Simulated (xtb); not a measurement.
# CH9NP2Si (SMILES CN[SiH](P)P) at GFN2-xTB

What is the energy change on altering one bond length of CH9NP2Si at GFN2-xTB? 

The results are computed with xtb 6.7.1.

18 further runs of the same task are left out: 18 set aside as unsound or not needed.

### Step 1. The molecule

CH9NP2Si has 14 atoms, charge 0, and is taken as a singlet. As SMILES, `CN[SiH](P)P`. Geometry: relaxed at GFN2-xTB. This is one conformer, not always the lowest.

Bond lengths: C1–N2 1.442 Å, N2–Si3 1.716 Å, Si3–P4 2.260 Å, Si3–P5 2.256 Å, C1–H6 1.095 Å, C1–H7 1.089 Å, C1–H8 1.091 Å, N2–H9 1.010 Å, Si3–H10 1.481 Å, P4–H11 1.384 Å, P4–H12 1.385 Å, P5–H13 1.383 Å, P5–H14 1.381 Å. Some angles: C1–N2–Si3 123.4°, N2–Si3–P4 105.4°, N2–Si3–P5 103.1°, P4–Si3–P5 120.3°, C1–N2–H9 112.4°, Si3–N2–H9 117.9°, N2–C1–H6 112.3°, N2–C1–H7 108.5°, N2–C1–H8 110.2°, N2–Si3–H10 116.7°.

### Step 2. Energy and gradient at GFN2-xTB

File geom.xyz:

```xyz
14
start
C     -1.71306000     1.13982000     0.86821000
N     -0.43609000     1.12818000     0.19756000
Si     0.14357000    -0.20953000    -0.70720000
P     -0.18240000    -2.01434000     0.61408000
P      2.23291000     0.42485000    -1.27347000
H     -2.52661000     1.45777000     0.20855000
H     -1.92923000     0.13050000     1.21637000
H     -1.67962000     1.80817000     1.72992000
H     -0.14165000     2.05191000    -0.08412000
H     -0.56965000    -0.51959000    -1.96723000
H      0.61598000    -2.85815000    -0.13746000
H      0.85067000    -1.72849000     1.49109000
H      2.84917000    -0.09332000    -0.14940000
H      2.48601000    -0.71779000    -2.00688000
```

Command:

```bash
$ xtb geom.xyz --grad --json -u 0 | tee xtb.out
```

Log:

```text
* xtb version 6.7.1
[...]
          :  # basis functions                  47          :
[...]
          :  # electrons                        32          :
[...]
          :  Hamiltonian                  GFN2-xTB          :
[...]
          :  net charge                          0          :
          :  unpaired electrons                  0          :
[...]
   *** convergence criteria satisfied after 13 iterations ***
[...]
         ::                     SUMMARY                     ::
         :::::::::::::::::::::::::::::::::::::::::::::::::::::
         :: total energy             -16.421670662849 Eh    ::
         :: gradient norm              0.000475747565 Eh/a0 ::
         :: HOMO-LUMO gap              4.152035008884 eV    ::
         ::.................................................::
         :: SCC energy               -16.580460676874 Eh    ::
         :: -> isotropic ES            0.023884759614 Eh    ::
         :: -> anisotropic ES          0.002488946668 Eh    ::
         :: -> anisotropic XC          0.004929405457 Eh    ::
         :: -> dispersion             -0.010818027513 Eh    ::
         :: repulsion energy           0.158790014024 Eh    ::
         :: add. restraining           0.000000000000 Eh    ::
         :: total charge               0.000000000000 e     ::
         :::::::::::::::::::::::::::::::::::::::::::::::::::::
[...]
        16        2.0000           -0.3727337             -10.1426 (HOMO)
        17                         -0.2201493              -5.9906 (LUMO)
[...]
     #   Z          covCN         q      C6AA      α(0)
     1   6 C        3.715    -0.029    21.221     6.581
     2   7 N        2.589    -0.312    28.044     7.865
     3  14 Si       3.621     0.488    98.110    19.008
     4  15 P        2.881    -0.250   171.945    23.563
     5  15 P        2.882    -0.266   172.727    23.616
     6   1 H        0.924     0.028     2.617     2.530
     7   1 H        0.925     0.049     2.338     2.391
     8   1 H        0.924     0.046     2.375     2.410
     9   1 H        0.861     0.157     1.351     1.821
    10   1 H        0.913    -0.062     4.408     3.284
    11   1 H        0.977     0.042     2.419     2.430
    12   1 H        0.977     0.040     2.441     2.442
    13   1 H        0.977     0.043     2.407     2.425
    14   1 H        0.977     0.026     2.630     2.534
[...]
molecular dipole:
                 x           y           z       tot (Debye)
 q only:       -0.515       0.332       0.001
   full:       -0.249       0.233       0.012       0.869
molecular quadrupole (traceless):
[...]
          | TOTAL ENERGY              -16.421670662849 Eh   |
          | GRADIENT NORM               0.000475747565 Eh/α |
          | HOMO-LUMO GAP               4.152035008884 eV   |
           -------------------------------------------------
[...]
```

Standard error:

```text
normal termination of xtb
```

Wall time 0.038 s (1 thread of Intel Xeon Platinum 8375C at 2.90GHz (Ice Lake), shared host).

### Step 3. The distorted shape

File mol.xyz:

```xyz
14
CH9NP2Si
C     -1.55007     2.04223     0.20756
N     -0.27310     2.03059    -0.46309
Si     0.30656     0.69288    -1.36785
P     -0.18240    -2.01434     0.61408
P      2.39590     1.32726    -1.93412
H     -2.36362     2.36018    -0.45210
H     -1.76624     1.03291     0.55572
H     -1.51663     2.71058     1.06927
H      0.02134     2.95432    -0.74477
H     -0.40666     0.38282    -2.62788
H      0.61598    -2.85815    -0.13746
H      0.85067    -1.72849     1.49109
H      3.01216     0.80909    -0.81005
H      2.64900     0.18462    -2.66753
```

Command:

```bash
$ xtb mol.xyz --grad --json --gfn 2 > out.txt 2> xtb.err
```

Log, cut to the lines that bear on the results:

```text
* xtb version 6.7.1
[...]
          :  # basis functions                  47          :
[...]
          :  # electrons                        32          :
[...]
          :  Hamiltonian                  GFN2-xTB          :
[...]
          :  net charge                          0          :
          :  unpaired electrons                  0          :
[...]
   *** convergence criteria satisfied after 16 iterations ***
[...]
         ::                     SUMMARY                     ::
         :::::::::::::::::::::::::::::::::::::::::::::::::::::
         :: total energy             -16.355476899863 Eh    ::
         :: gradient norm              0.035509838105 Eh/a0 ::
         :: HOMO-LUMO gap              1.114097067299 eV    ::
         ::.................................................::
         :: SCC energy               -16.507979433243 Eh    ::
         :: -> isotropic ES            0.023037695401 Eh    ::
         :: -> anisotropic ES         -0.001842509472 Eh    ::
         :: -> anisotropic XC          0.003926322793 Eh    ::
         :: -> dispersion             -0.010138120616 Eh    ::
         :: repulsion energy           0.152502533380 Eh    ::
         :: add. restraining           0.000000000000 Eh    ::
         :: total charge               0.000000000000 e     ::
         :::::::::::::::::::::::::::::::::::::::::::::::::::::
[...]
        16        2.0000           -0.3412372              -9.2855 (HOMO)
        17                         -0.3002949              -8.1714 (LUMO)
[...]
molecular dipole:
                 x           y           z       tot (Debye)
 q only:       -0.648       0.624      -0.198
   full:       -0.200       0.708      -0.370       2.093
molecular quadrupole (traceless):
[...]
          | TOTAL ENERGY              -16.355476899863 Eh   |
          | GRADIENT NORM               0.035509838105 Eh/α |
          | HOMO-LUMO GAP               1.114097067299 eV   |
           -------------------------------------------------
[...]
```

Standard error:

```text
normal termination of xtb
```

It took 0.037 s on 1 thread of Intel Xeon Platinum 8375C at 2.90GHz (Ice Lake), shared host.

### Step 4. Summary of results

Level: GFN2-xTB.

| quantity | value |
| --- | --- |
| first shape: total energy | -16.42167 Eh |
| first shape: dipole moment | 0.87 D |
| first shape: HOMO energy | -10.14 eV |
| first shape: LUMO energy | -5.99 eV |
| first shape: HOMO–LUMO gap | 4.15 eV |
| first shape: dispersion energy | -28.40 kJ/mol |
| first shape: largest force on an atom | 0.016 eV/Å |
| first shape: mean polarisability (D4 model) | 102.9 bohr³ |
| distorted shape: total energy | -16.35548 Eh |
| distorted shape: dipole moment | 2.09 D |
| distorted shape: HOMO energy | -9.29 eV |
| distorted shape: LUMO energy | -8.17 eV |
| distorted shape: HOMO–LUMO gap | 1.11 eV |
| distorted shape: dispersion energy | -26.62 kJ/mol |
| distorted shape: largest force on an atom | 1.464 eV/Å |
| distorted shape: mean polarisability (D4 model) | 115.5 bohr³ |
| energy change with the Si3–P4 bond stretched from 2.260 to 3.391 Å | 1.801 eV |

**Reading.** With the Si3–P4 bond stretched from 2.260 to 3.391 Å the energy rises by 1.80 eV (42 kcal/mol). Mulliken charges (first shape) run from -0.31 on N2 to +0.49 on Si3. Mulliken charges (distorted shape) run from -0.30 on N2 to +0.47 on Si3.
